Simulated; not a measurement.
# B2H4OS2Si: geometry optimisation from a Python script

What geometry does B2H4OS2Si take? A script is to give a geometry optimisation; the system is B2H4OS2Si.

Computed with an electronic-structure code, driven from Python. Level of theory: PBE0/def2-SVP.

### 1 The system

Bond lengths: Si1–O2 1.706 Å, O2–B3 1.482 Å, B3–S4 1.862 Å, S4–B5 1.826 Å, B3–S6 1.897 Å, B5–S6 1.897 Å, Si1–H7 1.478 Å, Si1–H8 1.408 Å, Si1–H9 1.550 Å, B5–H10 1.173 Å. Angles (14 of 15 angles, heavy atoms first): Si1–O2–B3 106.6°, O2–B3–S4 132.2°, O2–B3–S6 131.9°, S4–B3–S6 86.2°, B3–S4–B5 86.6°, S4–B5–S6 87.3°, B3–S6–B5 83.6°, O2–Si1–H7 108.8°, O2–Si1–H8 110.9°, O2–Si1–H9 108.5°, S4–B5–H10 130.0°, S6–B5–H10 127.6°, H7–Si1–H8 111.4°, H7–Si1–H9 107.9°.

The script holds or builds the structure itself.

### 2 Script

The input, b2h4os2si_opt.py:

```python
import itertools

import dft as az
from ase import Atoms
from ase.data import atomic_numbers, covalent_radii
import numpy as np

atoms = Atoms(["Si", "O", "B", "S", "B", "S", "H", "H", "H", "H"], positions=[
    (-0.5827, -1.7037, 1.164),
    (0.6815, -0.8147, 0.4414),
    (0.0488, 0.3341, -0.2496),
    (-0.0846, 0.7929, -2.0494),
    (0.8827, 2.2836, -1.6298),
    (0.0938, 2.1995, 0.0935),
    (-1.5413, -2.1072, 0.1136),
    (-0.0782, -2.8211, 1.8569),
    (-1.3272, -0.778, 2.1594),
    (1.9904, 2.5634, -1.897),
])
system = az.Crystal.molecule_from_ase(atoms)

calc = (
    system.calculation()
    .basis(gaussian="def2-SVP")
    .functional("pbe0")
)
symbols = [site.symbol for site in system.cartesian_sites]
start = np.array([site.position_ang for site in system.cartesian_sites], dtype=float)
def progress(event):
    if event["event"] == "relax_step":
        row = event["data"]
        print(f"step {row['step']:3d}  E = {row['lagrangian_ev']:.6f} eV  largest force component {row['allowed_force_max_ev_ang']:.4f} eV/A")


r = calc.relax(force_tolerance=0.02, max_steps=100).session().plan().execute(on_event=progress).report
end = np.array(r["positions_ang"])

print(f"E = {r['free_energy_ev']:.6f} eV = {r['free_energy_ev'] / 27.211386246:.7f} Ha")
print("converged:", r["converged"], " doubts:", r["published_state_doubts"] or "none")

radius = [covalent_radii[atomic_numbers[s]] for s in symbols]
span = lambda where, i, j: np.linalg.norm(where[i] - where[j])
bonded = [(i, j) for i, j in itertools.combinations(range(len(symbols)), 2) if min(span(start, i, j), span(end, i, j)) < 1.2 * (radius[i] + radius[j])]
print("pair        before    after (A)")
for i, j in bonded:
    print(f"{symbols[i]}{i}-{symbols[j]}{j}".ljust(10), f"{span(start, i, j):8.4f} {span(end, i, j):8.4f}")
for first, second in list(itertools.combinations(bonded, 2)):
    shared = set(first) & set(second)
    if shared and symbols[(j := shared.pop())] != "H":
        i, k = sorted((set(first) | set(second)) - {j})
        u, v = end[i] - end[j], end[k] - end[j]
        angle = np.degrees(np.arccos(np.clip(u @ v / np.linalg.norm(u) / np.linalg.norm(v), -1, 1)))
        print(f"final angle {symbols[i]}{i}-{symbols[j]}{j}-{symbols[k]}{k}: {angle:.2f} deg")
with open("b2h4os2si_opt.xyz", "w") as handle:
    handle.write(f"{len(symbols)}\nrelaxed B2H4OS2Si\n")
    handle.writelines(f"{s:2s} {x:11.6f} {y:11.6f} {z:11.6f}\n" for s, (x, y, z) in zip(symbols, end))
```

### 3 The input behind the calls

The engine receives this input:

```yaml
crystal:
  periodic: [false, false, false]
  atoms:
    - { symbol: Si, position_ang: [-0.5827, -1.7037, 1.164] }
    - { symbol: O, position_ang: [0.6815, -0.8147, 0.4414] }
    - { symbol: B, position_ang: [0.0488, 0.3341, -0.2496] }
    - { symbol: S, position_ang: [-0.0846, 0.7929, -2.0494] }
    - { symbol: B, position_ang: [0.8827, 2.2836, -1.6298] }
    - { symbol: S, position_ang: [0.0938, 2.1995, 0.0935] }
    - { symbol: H, position_ang: [-1.5413, -2.1072, 0.1136] }
    - { symbol: H, position_ang: [-0.0782, -2.8211, 1.8569] }
    - { symbol: H, position_ang: [-1.3272, -0.778, 2.1594] }
    - { symbol: H, position_ang: [1.9904, 2.5634, -1.897] }
basis:
  gaussian:
    orbitals: def2-SVP
hamiltonian:
  xc: pbe0
relax:
  f_tol: 0.02
  max_steps: 100
```

### 4 Launch

On the command line:

```sh
python b2h4os2si_opt.py
```

Standard output:

```text
step   1  E = -32987.748985 eV  largest force component 3.6091 eV/A
step   2  E = -32989.917422 eV  largest force component 2.2645 eV/A
step   3  E = -32990.464828 eV  largest force component 1.0864 eV/A
step   4  E = -32990.628677 eV  largest force component 0.6812 eV/A
step   5  E = -32990.758846 eV  largest force component 0.4711 eV/A
step   6  E = -32990.833407 eV  largest force component 0.2038 eV/A
step   7  E = -32990.869670 eV  largest force component 0.1527 eV/A
step   8  E = -32990.880163 eV  largest force component 0.1175 eV/A
step   9  E = -32990.878415 eV  largest force component 0.1809 eV/A
step  10  E = -32990.885651 eV  largest force component 0.1059 eV/A
step  11  E = -32990.897096 eV  largest force component 0.1193 eV/A
step  12  E = -32990.892563 eV  largest force component 0.3785 eV/A
step  13  E = -32990.905907 eV  largest force component 0.0830 eV/A
step  14  E = -32990.913624 eV  largest force component 0.0738 eV/A
step  15  E = -32990.921249 eV  largest force component 0.1584 eV/A
step  16  E = -32990.929483 eV  largest force component 0.0347 eV/A
step  17  E = -32990.930285 eV  largest force component 0.0384 eV/A
step  18  E = -32990.930453 eV  largest force component 0.0738 eV/A
step  19  E = -32990.931131 eV  largest force component 0.0829 eV/A
step  20  E = -32990.931620 eV  largest force component 0.0135 eV/A
E = -32990.931648 eV = -1212.3943760 Ha
converged: True  doubts: none
pair        before    after (A)
Si0-O1       1.7061   1.6887
Si0-H6       1.4782   1.4864
Si0-H7       1.4083   1.4869
Si0-H8       1.5498   1.4898
O1-B2        1.4824   1.3316
B2-S3        1.8621   1.8461
B2-S5        1.8972   1.8559
S3-B4        1.8259   1.8177
B4-S5        1.8972   1.8214
B4-H9        1.1733   1.2019
final angle O1-Si0-H6: 107.10 deg
final angle O1-Si0-H7: 107.46 deg
final angle O1-Si0-H8: 109.64 deg
final angle Si0-O1-B2: 137.05 deg
final angle H6-Si0-H7: 110.78 deg
final angle H6-Si0-H8: 110.90 deg
final angle H7-Si0-H8: 110.83 deg
final angle O1-B2-S3: 126.73 deg
final angle O1-B2-S5: 129.03 deg
final angle S3-B2-S5: 104.24 deg
final angle B2-S3-B4: 74.63 deg
final angle B2-S5-B4: 74.30 deg
final angle S3-B4-S5: 106.83 deg
final angle S3-B4-H9: 126.84 deg
final angle S5-B4-H9: 126.33 deg
```

It took 2.5 min on 1 thread of Arm Neoverse V1, shared host; peak memory 0.36 GiB.

b2h4os2si_opt.xyz, as written:

```xyz
10
relaxed B2H4OS2Si
Si   -0.804281   -1.636354    1.202444
O    -0.140477   -0.985484   -0.207267
B     0.280644    0.206239   -0.626300
S     1.002582    0.603933   -2.278193
B     1.006304    2.172823   -1.360301
S     0.292124    1.826316    0.279056
H    -2.055117   -2.338377    0.812807
H     0.186335   -2.594328    1.760910
H    -1.089039   -0.542683    2.173145
H     1.404126    3.236716   -1.753302
```

### 5 The run's own record

From the engine's report, whether the script printed it or not:

```
             item         value
SCF cycles in all           169
         orbitals           116
total energy (eV)  -32990.93165
```

### 6 How the relaxation went

Relaxation path:

| step | E - E(step 1) (eV) | largest force component (eV/Å) |
| --- | --- | --- |
| 1 | 0.0000 | 3.6091 |
| 2 | -2.1684 | 2.2645 |
| 3 | -2.7158 | 1.0864 |
| 4 | -2.8797 | 0.6812 |
| 5 | -3.0099 | 0.4711 |
| 6 | -3.0844 | 0.2038 |
| 7 | -3.1207 | 0.1527 |
| 8 | -3.1312 | 0.1175 |
| 9 | -3.1294 | 0.1809 |
| 10 | -3.1367 | 0.1059 |
| 11 | -3.1481 | 0.1193 |
| 12 | -3.1436 | 0.3785 |
| 13 | -3.1569 | 0.0830 |
| 14 | -3.1646 | 0.0738 |
| 15 | -3.1723 | 0.1584 |
| 16 | -3.1805 | 0.0347 |
| 17 | -3.1813 | 0.0384 |
| 18 | -3.1815 | 0.0738 |
| 19 | -3.1821 | 0.0829 |
| 20 | -3.1826 | 0.0135 |

Step 1 is the start. Steps 9, 12 were tried and not accepted.

Before: Bond lengths: Si1–O2 1.706 Å, O2–B3 1.482 Å, B3–S4 1.862 Å, S4–B5 1.826 Å, B3–S6 1.897 Å, B5–S6 1.897 Å, Si1–H7 1.478 Å, Si1–H8 1.408 Å, Si1–H9 1.550 Å, B5–H10 1.173 Å. Angles (14 of 15 angles, heavy atoms first): Si1–O2–B3 106.6°, O2–B3–S4 132.2°, O2–B3–S6 131.9°, S4–B3–S6 86.2°, B3–S4–B5 86.6°, S4–B5–S6 87.3°, B3–S6–B5 83.6°, O2–Si1–H7 108.8°, O2–Si1–H8 110.9°, O2–Si1–H9 108.5°, S4–B5–H10 130.0°, S6–B5–H10 127.6°, H7–Si1–H8 111.4°, H7–Si1–H9 107.9°.

After: Bond lengths: Si1–O2 1.689 Å, O2–B3 1.332 Å, B3–S4 1.846 Å, S4–B5 1.818 Å, B3–S6 1.856 Å, B5–S6 1.821 Å, Si1–H7 1.486 Å, Si1–H8 1.487 Å, Si1–H9 1.490 Å, B5–H10 1.202 Å. Angles (14 of 15 angles, heavy atoms first): Si1–O2–B3 137.1°, O2–B3–S4 126.7°, O2–B3–S6 129.0°, S4–B3–S6 104.2°, B3–S4–B5 74.6°, S4–B5–S6 106.8°, B3–S6–B5 74.3°, O2–Si1–H7 107.1°, O2–Si1–H8 107.5°, O2–Si1–H9 109.6°, S4–B5–H10 126.8°, S6–B5–H10 126.3°, H7–Si1–H8 110.8°, H7–Si1–H9 110.9°.

### 7 What came out

| quantity | value |
| --- | --- |
| total energy | -32990.9316 eV |
| dipole moment | 2.07 D |
| moves of the relaxation | 17 |
| energy gained | 3.183 eV |
| last largest force component | 0.0135 eV/Å |

The relaxation took 17 moves; the largest shift is 1.127 Å, of atom 4 (S). So large a move can change the bonding: the results belong to the relaxed structure. The end point is the stationary point reached from this start; no frequency run checks that it is a minimum, and the basis set is modest.
